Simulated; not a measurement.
Working through vertical energies of changing the electron count of CH7AlO2Si, SMILES O[C](O)([AlH2])[SiH3]

Program: an electronic-structure code, Python API.

Run as a notebook:

In [1]:
```python
import dft as az


def energy(molecule, charge=0, unpaired=0):
    calc = (
        molecule.calculation()
        .basis(gaussian="def2-TZVP")
        .functional("pbe0")
    )
    if charge:
        calc = calc.charge(charge)
    if unpaired:
        calc = calc.spin("collinear", total=unpaired)
    return calc.run().report["free_energy_ev"]
```

In [2]:
```python
GEOMETRY = """
O    -0.88780    1.49010    0.09520
C    -0.06610    0.45680    0.29390
O     0.95650    0.86460    1.12220
Al   -1.04430   -1.00580    1.14600
Si    0.60150   -0.16020   -1.37690
H    -0.38770    2.31650   -0.23260
H     1.60530    0.07870    1.28140
H    -1.21030   -2.41400    0.41350
H    -1.82040   -0.75800    2.60320
H     1.36480    0.92460   -1.98450
H    -0.53290   -0.54530   -2.20350
H     1.49840   -1.30310   -1.12390
"""
```

In [3]:
```python
molecule = az.Crystal.molecule()
for line in GEOMETRY.strip().splitlines():
    symbol, *xyz = line.split()
    molecule = molecule.atom(symbol, [float(v) for v in xyz])
```

In [4]:
```python
parent = energy(molecule, 0, 0)
cation = energy(molecule, 1, 1)
print(f"E(N)   = {parent:.5f} eV")
print(f"E(N-1) = {cation:.5f} eV  (1 unpaired)")
print(f"vertical ionisation energy {cation - parent:.3f} eV")
```
```text
E(N)   = -19707.99583 eV
E(N-1) = -19700.08606 eV  (1 unpaired)
vertical ionisation energy 7.910 eV
```

At this unrelaxed geometry removing an electron costs 7.91 eV.

What to keep in mind:
- Total energies depend on the basis set; only differences at equal settings carry meaning.
- The geometry is a force-field or estimated start, not a minimum of this method, and the basis set is short of its limit. All parts are taken at fixed geometry, without zero-point energy. At an unrelaxed start these energies can be a whole eV from those at the minimum, and a small affinity can change sign.
- Timing: 27 s on 1 thread of Arm Neoverse V1, with other jobs on the host, peak memory 0.69 GiB.
